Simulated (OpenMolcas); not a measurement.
**A workflow on [CoH6Cl3O3]− (fac-[CoCl3(H2O)3]-)**

We compute a series of 11 runs (ROHF/ANO-RCC-MB, CASSCF(7,5)/ANO-RCC-VDZ, CASPT2[IPEA 0](7,5)/ANO-RCC-VDZ, SC-NEVPT2(7,5)/ANO-RCC-VDZ, MC-PDFT[tPBE](7,5)/ANO-RCC-VDZ, CASPT2(7,5)/ANO-RCC-VDZ) of Cl3CoH6O3. 

The calculation is run with OpenMolcas 26.06.

1 further run of the same task is left out (set aside as unsound or not needed).

## 1. The structure to begin with

The species is [CoH6Cl3O3]− (13 atoms), meant as a quartet with charge -1. As SMILES, `[OH2]->[Co-](<-[OH2])(<-[OH2])([Cl])([Cl])[Cl]`. The shape comes from GFN2-xTB, which is rough for such elements, and wasn't checked as a minimum. This is one conformer, not always the lowest.

Bond lengths: Co1–Cl2 2.318 Å, Co1–Cl6 2.324 Å, Co1–Cl10 2.317 Å, O3–H4 0.968 Å, O3–H5 0.968 Å, O7–H8 0.968 Å, O7–H9 0.968 Å, O11–H12 0.968 Å, O11–H13 0.968 Å. Angles: Cl2–Co1–Cl6 105.7°, Cl2–Co1–Cl10 106.1°, Cl6–Co1–Cl10 105.8°, H4–O3–H5 106.3°, H8–O7–H9 106.3°, H12–O11–H13 106.3°.

## 2. The energy at ROHF/ANO-RCC-MB (DKH2) (run 1)

The input, step1.input:

```
* Cl3CoH6O3 Hartree-Fock

&GATEWAY
 Coord
 13
 angstrom
 Co       0.307090       0.318380       0.306370
 Cl      -0.127390       0.091220       2.572210
 O        0.371180       0.162350      -2.055120
 H        1.321860      -0.014970      -2.005180
 H        0.277420       1.123630      -2.119260
 Cl       2.572620      -0.133650       0.050130
 O       -2.058360       0.381360       0.205880
 H       -2.018260       1.330060       0.017990
 H       -2.096110       0.295810       1.169140
 Cl       0.054700       2.571130      -0.174850
 O        0.201100      -2.043940       0.394370
 H        0.031600      -1.994250       1.346120
 H        1.162550      -2.087130       0.292190
 Basis=ANO-RCC-MB
 Group=NoSym

&SEWARD

&SCF
 UHF
 Charge=-1
 Spin=4
 PrOrbitals=1

&RASSCF
 FileOrb=$Project.UnaOrb
 Spin=4
 Nactel=3 0 0
 Inactive=53
 Ras2=3
 OutOrbitals=Canonical
 OrbListing=Nothing
```

Started as:

```sh
$ export MOLCAS_MEM=1860
$ pymolcas step1.input > step1.log
```

The program printed, shortened:

```text
--- Start Module: gateway ---
[...]
--- Stop Module: gateway /rc=_RC_ALL_IS_WELL_ ---
[...]
      Basis functions           66
[...]
--- Start Module: scf ---
[...]
       Convergence after  36 Iterations
[...]
::    Total SCF energy                              -3002.8540579997
[...]
      Total spin, S                                     1.5002295308
[...]
--- Stop Module: scf /rc=_RC_ALL_IS_WELL_ ---
[...]
--- Start Module: rasscf ---
[...]
      Number of active orbitals                  3
[...]
      Spin quantum number                      1.5
[...]
      Active orbitals                            3
[...]
      Number of CSFs                             1
[...]
      Number of root(s) required                 1
[...]
      Convergence after  5 iterations
[...]
      printout of CI-coefficients larger than  0.05 for root  1
      energy=   -3002.853812
      conf/sym  111     Coeff  Weight
             1  uuu   1.00000 1.00000
      Natural orbitals and occupation numbers for root  1
      sym 1:   1.000000   1.000000   1.000000
      ************************************************************************************************************************
      *                                                    Final results                                                     *
[...]
::    RASSCF root number  1 Total energy:  -3002.85381169
[...]
      Total electronic charge=  109.000000
      Total            charge=   -1.000000
[...]
      Dipole Moment (debye):
      Origin of the operator (angstrom)=    0.3691    0.3756    0.3629
                   X= -2.4237E+00               Y= -2.4299E+00               Z= -2.3410E+00           Total=  4.1544E+00
      Center of Charge (angstrom)
[...]
--- Stop Module: rasscf /rc=_RC_ALL_IS_WELL_ ---
[...]
```

Wall time 26 s (1 thread of AMD EPYC 7B13 (Zen 3), shared host); peak memory 0.42 GiB.

## 3. The excited states at CASSCF(7,5)/ANO-RCC-VDZ (DKH2, RICD fitting, 5 states averaged) (run 2)

The input, step2.inp:

```
&GATEWAY
  Coord
  13
  angstrom
  Co       0.307090       0.318380       0.306370
  Cl      -0.127390       0.091220       2.572210
  O        0.371180       0.162350      -2.055120
  H        1.321860      -0.014970      -2.005180
  H        0.277420       1.123630      -2.119260
  Cl       2.572620      -0.133650       0.050130
  O       -2.058360       0.381360       0.205880
  H       -2.018260       1.330060       0.017990
  H       -2.096110       0.295810       1.169140
  Cl       0.054700       2.571130      -0.174850
  O        0.201100      -2.043940       0.394370
  H        0.031600      -1.994250       1.346120
  H        1.162550      -2.087130       0.292190
  Basis = ANO-RCC-MB
  Group = NoSym

&SEWARD

&RASSCF
  FileOrb = $CurrDir/step1.RasOrb
  Alter = 2
  1 37 52
  1 38 53
  Spin = 4
  Nactel = 7 0 0
  Inactive = 51
  Ras2 = 5
  CIRoot = 5 5 1
  OrbListing = Nothing
>>> COPY $Project.RunFile RUNFIL1
>>> COPY $Project.RasOrb INPORB

&GATEWAY
  Coord
  13
  angstrom
  Co       0.307090       0.318380       0.306370
  Cl      -0.127390       0.091220       2.572210
  O        0.371180       0.162350      -2.055120
  H        1.321860      -0.014970      -2.005180
  H        0.277420       1.123630      -2.119260
  Cl       2.572620      -0.133650       0.050130
  O       -2.058360       0.381360       0.205880
  H       -2.018260       1.330060       0.017990
  H       -2.096110       0.295810       1.169140
  Cl       0.054700       2.571130      -0.174850
  O        0.201100      -2.043940       0.394370
  H        0.031600      -1.994250       1.346120
  H        1.162550      -2.087130       0.292190
  Basis = ANO-RCC-VDZ
  Group = NoSym
  RICD

&SEWARD
>>> COPY $Project.RunFile RUNFIL2

&EXPBAS

&RASSCF
  FileOrb = $Project.ExpOrb
  Spin = 4
  Nactel = 7 0 0
  Inactive = 51
  Ras2 = 5
  CIRoot = 5 5 1
  OrbListing = Nothing
  OrbAppear = Compact
```

Started as:

```sh
$ export MOLCAS_MEM=1860
$ pymolcas step2.inp > step2.log
```

The program printed, shortened:

```text
--- Start Module: gateway ---
[...]
      Basis functions           66
[...]
      Number of active orbitals                  5
[...]
      Spin quantum number                      1.5
[...]
      Active orbitals                            5
[...]
      Number of CSFs                            10
[...]
      Number of root(s) required                 5
[...]
      Convergence after 11 iterations
[...]
      printout of CI-coefficients larger than  0.05 for root  1
      energy=   -3002.853861
      conf/sym  11111     Coeff  Weight
             1  22uuu  -0.79797 0.63675
             3  2uu2u   0.20113 0.04045
             4  2uuu2  -0.05329 0.00284
             5  u22uu   0.50317 0.25318
             6  u2u2u   0.08443 0.00713
             7  u2uu2   0.20039 0.04015
[...]
      Natural orbitals and occupation numbers for root  1
      sym 1:   1.998463   1.998463   1.000000   1.001537   1.001537
      Natural orbitals and occupation numbers for root  2
      sym 1:   1.057863   1.942137   1.942137   1.057863   1.000000
      Natural orbitals and occupation numbers for root  3
      sym 1:   1.940615   1.059385   1.940615   1.059385   1.000000
[...]
::    RASSCF root number  1 Total energy:  -3002.85386126
::    RASSCF root number  2 Total energy:  -3002.84834752
[...]
      Basis functions          105
[...]
      Convergence after 14 iterations
[...]
      Natural orbitals and occupation numbers for root  2
      sym 1:   1.051082   1.948918   1.948918   1.051082   1.000000
      Natural orbitals and occupation numbers for root  3
      sym 1:   1.939810   1.060190   1.939810   1.060190   1.000000
      Natural orbitals and occupation numbers for root  4
      sym 1:   1.408957   1.591043   1.000000   1.591043   1.408957
      Natural orbitals and occupation numbers for root  5
      sym 1:   1.776112   1.223888   1.000000   1.776112   1.223888
      ************************************************************************************************************************
      *                                                    Final results                                                     *
[...]
::    RASSCF root number  2 Total energy:  -3003.11526869
::    RASSCF root number  3 Total energy:  -3003.11522965
::    RASSCF root number  4 Total energy:  -3003.10087612
::    RASSCF root number  5 Total energy:  -3003.09976525
[...]
      Total electronic charge=  109.000000
      Total            charge=   -1.000000
[...]
```

Run time: 38 s. Hardware: 1 thread of AMD EPYC 7B13 (Zen 3), shared host; peak memory 0.42 GiB.

The roots found:

```csv
excited state,energy (eV)
1,0.153
2,0.154
3,0.545
4,0.575
```

Runs 3 to 7 aren't shown in full; the table further down has their settings and results.

## 4. The doublet: the energy at SC-NEVPT2(7,5)/ANO-RCC-VDZ (DKH2, RICD fitting, pt2 variant SC-NEVPT2) (run 8)

The input, step8.inp:

```
&GATEWAY
 COORD
 13
 angstrom
 Co       0.307090       0.318380       0.306370
 Cl      -0.127390       0.091220       2.572210
 O        0.371180       0.162350      -2.055120
 H        1.321860      -0.014970      -2.005180
 H        0.277420       1.123630      -2.119260
 Cl       2.572620      -0.133650       0.050130
 O       -2.058360       0.381360       0.205880
 H       -2.018260       1.330060       0.017990
 H       -2.096110       0.295810       1.169140
 Cl       0.054700       2.571130      -0.174850
 O        0.201100      -2.043940       0.394370
 H        0.031600      -1.994250       1.346120
 H        1.162550      -2.087130       0.292190
 BASIS=ANO-RCC-VDZ
 GROUP=NoSym
 RICD

&SEWARD

&RASSCF
 FILEORB=$CurrDir/step2.RasOrb
 SPIN=2
 NACTEL=7 0 0
 INACTIVE=51
 RAS2=5
 ORBLISTING=Nothing
 ORBAPPEAR=Compact

&CASPT2
 SC-NEVPT2
```

Started as:

```sh
$ export MOLCAS_MEM=1860
$ pymolcas step8.inp > step8.log
```

The program printed, shortened:

```text
--- Start Module: gateway ---
[...]
--- Stop Module: gateway /rc=_RC_ALL_IS_WELL_ ---
[...]
      Basis functions          105
[...]
--- Start Module: rasscf ---
[...]
      Number of active orbitals                  5
[...]
      Spin quantum number                      0.5
[...]
      Active orbitals                            5
[...]
      Number of CSFs                            40
[...]
      Number of root(s) required                 1
[...]
      Convergence after 12 iterations
[...]
      printout of CI-coefficients larger than  0.05 for root  1
      energy=   -3003.042405
      conf/sym  11111     Coeff  Weight
             2  2220u  -0.92867 0.86243
            15  2202u   0.13478 0.01817
            21  2022u   0.15836 0.02508
            24  ud2u2   0.08799 0.00774
            25  0222u   0.20387 0.04156
            35  20u22   0.12840 0.01649
[...]
      Natural orbitals and occupation numbers for root  1
      sym 1:   1.862522   1.901002   1.920556   0.264443   1.051477
      ************************************************************************************************************************
      *                                                    Final results                                                     *
[...]
::    RASSCF root number  1 Total energy:  -3003.04240547
[...]
      Total electronic charge=  109.000000
      Total            charge=   -1.000000
[...]
      Dipole Moment (debye):
      Origin of the operator (angstrom)=    0.3691    0.3756    0.3629
                   X= -2.1055E+00               Y= -1.9834E+00               Z= -1.9178E+00           Total=  3.4706E+00
      Center of Charge (angstrom)
[...]
--- Stop Module: rasscf /rc=_RC_ALL_IS_WELL_ ---
[...]
--- Start Module: caspt2 ---
[...]
      E2 (Variational):          -0.7759942920
[...]
      E2 (Variational):          -0.7759721532
      Total energy:           -3003.8183776190
[...]
      Reference weight:           0.80563
[...]
::    SC-NEVPT2 Root  1     Total energy:  -3003.81837762
[...]
--- Stop Module: caspt2 /rc=_RC_ALL_IS_WELL_ ---
[...]
```

Wall time 15 s (1 thread of AMD EPYC 7B13 (Zen 3), shared host); peak memory 0.16 GiB.

Runs 9 to 10 aren't shown in full; the table further down has their settings and results.

[end of part 1 of 2]
